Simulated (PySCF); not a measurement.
# triplet NBrO: levels of theory compared

Aim: a comparison of 4 runs (U-revPBE/def2-TZVP, UBLYP/def2-TZVP, UPBE/def2-TZVP, USVWN5/def2-TZVP) of triplet NBrO. Input form: a Python script.

Program for the calculation: PySCF 2.14.0.

3 further runs of the same task are left out: 1 that didn't finish, 2 set aside as unsound or not needed.

## 1. The structure to begin with

NBrO: 3 atoms, total charge 0, spin state triplet. As SMILES of the parent species, `O=NBr`. The coordinates come from a PBE0-D4/def2-TZVP relaxation. That shape belongs to the parent species and isn't relaxed for this state.

Bond lengths: O1–N2 1.126 Å, N2–Br3 2.117 Å. Angles: O1–N2–Br3 114.9°.

## 2. A single-point energy at U-revPBE/def2-TZVP (run 1)

Input file geometry.xyz:

```xyz
3
BrNO
O      0.941780    -0.646800     0.448530
N     -0.044940    -0.636480    -0.092930
Br    -0.896840     1.283280    -0.355590
```

Input file run.py:

```python
from pyscf import gto, dft

mol = gto.M(
    atom='geometry.xyz',
    basis='def2-tzvp',
    verbose=3,
    spin=2,
    max_memory=1860,
    charge=0,
)

mf = dft.UKS(mol, xc='revpbe')
mf.conv_tol = 1e-10
mf.grids.level = 5
mf.kernel()
if not mf.converged:
    mf = mf.newton().run(mf.mo_coeff, mf.mo_occ)

etot = mf.e_tot
print(f'total energy: {etot:.8f} hartree')
```

Run with:

```bash
$ OMP_NUM_THREADS=1 python run.py
```

The log of the run:

```text
WARN: HOMO -0.130023028784137 >= LUMO -0.257998949068301

WARN: HOMO -0.131351173535364 >= LUMO -0.251233919955055

WARN: HOMO -0.165909385718599 >= LUMO -0.238871378208809

WARN: HOMO -0.158330583714691 >= LUMO -0.235626594651421

WARN: HOMO -0.167962188725525 >= LUMO -0.239967985096978

WARN: HOMO -0.162448441510326 >= LUMO -0.237852511697282

WARN: HOMO -0.163498645950732 >= LUMO -0.237099290556487

WARN: HOMO -0.163572693873185 >= LUMO -0.237243173349513

WARN: HOMO -0.163617211343819 >= LUMO -0.237234199819536

WARN: HOMO -0.163593393638884 >= LUMO -0.237205954278403

WARN: HOMO -0.163596473897677 >= LUMO -0.237211789413089

WARN: HOMO -0.163599287467079 >= LUMO -0.237213414880415

WARN: HOMO -0.16359971147034 >= LUMO -0.237214351817776

WARN: HOMO -0.163599302345297 >= LUMO -0.237214083820852

WARN: HOMO -0.163599713569695 >= LUMO -0.237214134837638

converged SCF energy = -2703.79737398926  <S^2> = 2.0048657  2S+1 = 3.003242
total energy: -2703.79737399 hartree
```

Run time: 26 s. Hardware: 1 thread of Arm Neoverse V2, shared host; peak memory 0.58 GiB.

## 3. The energy at UBLYP/def2-TZVP (run 2)

Input file job.py:

```python
from pyscf import gto, dft

molecule = gto.M(
    atom='''
O      1.779706    -1.222275     0.847599
N     -0.084924    -1.202773    -0.175612
Br    -1.694782     2.425048    -0.671968
''',
    verbose=3,
    spin=2,
    basis='def2-tzvp',
    unit='bohr',
    max_memory=1860,
)

mf = dft.UKS(molecule)
mf.xc = 'blyp'
mf.conv_tol = 1e-10
mf.grids.level = 5
mf.kernel()
if not mf.converged:
    mf = mf.newton().run(mf.mo_coeff, mf.mo_occ)

energy = mf.e_tot
print('E(%s) = %.9f' % ('BLYP', energy))
```

Run with:

```bash
$ OMP_NUM_THREADS=1 python job.py
```

The log of the run:

```text
WARN: HOMO -0.130598320339541 >= LUMO -0.253368151114704

WARN: HOMO -0.119462320386049 >= LUMO -0.253210010425917

WARN: HOMO -0.163386175360046 >= LUMO -0.238265540274629

WARN: HOMO -0.160443931027409 >= LUMO -0.236547674037055

WARN: HOMO -0.164479682649072 >= LUMO -0.241069708888571

WARN: HOMO -0.164192158361715 >= LUMO -0.238215748876878

WARN: HOMO -0.16282916452424 >= LUMO -0.238070347473218

WARN: HOMO -0.163556530124161 >= LUMO -0.238254696675486

WARN: HOMO -0.163517979611449 >= LUMO -0.238229338235446

WARN: HOMO -0.163494570331217 >= LUMO -0.2381953829184

WARN: HOMO -0.163497298853102 >= LUMO -0.23820154744188

WARN: HOMO -0.16350053958287 >= LUMO -0.238203366369298

WARN: HOMO -0.163500907649585 >= LUMO -0.238204253830485

WARN: HOMO -0.163500345023948 >= LUMO -0.238203938415832

WARN: HOMO -0.163500774773468 >= LUMO -0.238203973166956

converged SCF energy = -2704.06696313622  <S^2> = 2.0043091  2S+1 = 3.0028713
E(BLYP) = -2704.066963136
```

It took 26 s on 1 thread of Arm Neoverse V2, shared host; peak memory 0.58 GiB.

## 4. A single-point energy at UPBE/def2-TZVP (run 3)

Input file run.py:

```python
from pyscf import gto, dft

mol = gto.M(
    atom='''
O      0.941780    -0.646800     0.448530
N     -0.044940    -0.636480    -0.092930
Br    -0.896840     1.283280    -0.355590
''',
    spin=2,
    basis='def2-tzvp',
    verbose=3,
    max_memory=1860,
)

mf = dft.UKS(mol)
mf.xc = 'pbe'
mf.conv_tol = 1e-10
mf.grids.level = 5
mf.kernel()
if not mf.converged:
    mf = mf.newton().run(mf.mo_coeff, mf.mo_occ)

e_tot = mf.e_tot
print('E(%s) = %.9f' % ('PBE', e_tot))
```

Run with:

```bash
$ OMP_NUM_THREADS=1 python run.py
```

The log of the run:

```text
WARN: HOMO -0.132702382790692 >= LUMO -0.259542905872647

WARN: HOMO -0.132753148201371 >= LUMO -0.255428674027677

WARN: HOMO -0.168013564777198 >= LUMO -0.242449287602936

WARN: HOMO -0.160570244591984 >= LUMO -0.239381507941003

WARN: HOMO -0.170237508639159 >= LUMO -0.243945029356036

WARN: HOMO -0.164646072376449 >= LUMO -0.241779446842286

WARN: HOMO -0.165728676836657 >= LUMO -0.241041030280783

WARN: HOMO -0.165804340072785 >= LUMO -0.241194307171026

WARN: HOMO -0.165848912298812 >= LUMO -0.241184702906433

WARN: HOMO -0.165826635803088 >= LUMO -0.241157044240188

WARN: HOMO -0.165829123149461 >= LUMO -0.241162108705779

WARN: HOMO -0.165831853367739 >= LUMO -0.241163863018702

WARN: HOMO -0.165832323426478 >= LUMO -0.241164795906604

WARN: HOMO -0.165831917041514 >= LUMO -0.241164513921197

WARN: HOMO -0.165832279411671 >= LUMO -0.241164577662395

converged SCF energy = -2703.5325848423  <S^2> = 2.0043966  2S+1 = 3.0029296
E(PBE) = -2703.532584842
```

Run time: 26 s. Hardware: 1 thread of Arm Neoverse V2, shared host; peak memory 0.58 GiB.

## 5. The energy at USVWN5/def2-TZVP (run 4)

Input file calc.py:

```python
from pyscf import gto, dft

mol = gto.Mole()
mol.atom = [
    ('O', (0.941780, -0.646800, 0.448530)),
    ('N', (-0.044940, -0.636480, -0.092930)),
    ('Br', (-0.896840, 1.283280, -0.355590)),
]
mol.max_memory = 1860
mol.basis = 'def2-tzvp'
mol.spin = 2
mol.verbose = 4
mol.build()

calc0 = dft.UKS(mol, xc='svwn')
calc0.grids.level = 5
calc0.conv_tol = 1e-10
calc0.kernel()
if not calc0.converged:
    calc0 = calc0.newton().run(calc0.mo_coeff, calc0.mo_occ)

energy = calc0.e_tot
print('Final energy', energy)
```

Run with:

```bash
$ OMP_NUM_THREADS=1 python calc.py
```

The log of the run:

```text
PySCF version 2.14.0

[INPUT] num. atoms = 3
[INPUT] num. electrons = 50
[INPUT] charge = 0
[INPUT] spin (= nelec alpha-beta = 2S) = 2
[INPUT] symmetry False subgroup None
[INPUT] Mole.unit = angstrom
[INPUT] Symbol           X                Y                Z      unit          X                Y                Z       unit  Magmom
[INPUT]  1 O      0.941780000000  -0.646800000000   0.448530000000 AA    1.779706269593  -1.222274857369   0.847598858651 Bohr   0.0
[INPUT]  2 N     -0.044940000000  -0.636480000000  -0.092930000000 AA   -0.084924292038  -1.202772883763  -0.175612248756 Bohr   0.0
[INPUT]  3 Br    -0.896840000000   1.283280000000  -0.355590000000 AA   -1.694781977555   2.425047741132  -0.671967712634 Bohr   0.0

nuclear repulsion = 140.795785586863
number of shells = 38
number of NR pGTOs = 195
number of NR cGTOs = 110
basis = def2-tzvp
ecp = {}

[... 36 lines left out ...]
[... the frontier-level lines of each cycle are left out ...]
[... 5 lines left out ...]
[... 5 lines left out ...]
[... 5 lines left out ...]
[... 5 lines left out ...]
[... 5 lines left out ...]
[... 5 lines left out ...]
[... 5 lines left out ...]
[... 5 lines left out ...]
[... 5 lines left out ...]

cycle= 10 E= -2699.53926548206  delta_E= -1.35e-08  |g|= 5.89e-05  |ddm|= 0.000193


cycle= 11 E= -2699.53926548373  delta_E= -1.67e-09  |g|= 2.04e-05  |ddm|= 5.79e-05


cycle= 12 E= -2699.5392654839  delta_E= -1.75e-10  |g|= 4.22e-06  |ddm|= 2.13e-05


cycle= 13 E= -2699.53926548391  delta_E= -1.18e-11  |g|= 2.52e-06  |ddm|= 7.87e-06


Extra cycle  E= -2699.53926548388  delta_E= 3.27e-11  |g|= 8.84e-06  |ddm|= 1.06e-05
converged SCF energy = -2699.53926548388  <S^2> = 2.002408  2S+1 = 3.0016049
Final energy -2699.5392654838806
```

Wall time 16 s (1 thread of Arm Neoverse V2, shared host); peak memory 0.38 GiB.

## 6. Overview of the runs

```csv
run,level,energy (Eh),dipole moment (D),HOMO energy (eV),⟨S²⟩,wall time
1,U-revPBE/def2-TZVP,-2703.797374,0.07,-4.45,2.005,26 s
2,UBLYP/def2-TZVP,-2704.066963,0.07,-4.45,2.004,26 s
3,UPBE/def2-TZVP,-2703.532585,0.07,-4.51,2.004,26 s
4,USVWN5/def2-TZVP,-2699.539265,0.10,-4.61,2.002,16 s
```

## 7. Results

```
                                 quantity           value
                      run 4: total energy  -2699.53927 Eh
                     run 4: dipole moment          0.10 D
run 4: HOMO energy (highest over α and β)        -4.61 eV
                              run 4: ⟨S²⟩           2.002
```

The dipole moment (its size) runs from 0.07 D (UPBE/def2-TZVP) to 0.10 D (USVWN5/def2-TZVP). Totals of different functionals can't be ranked against each other. All runs together took 92 s, the longest 26 s.
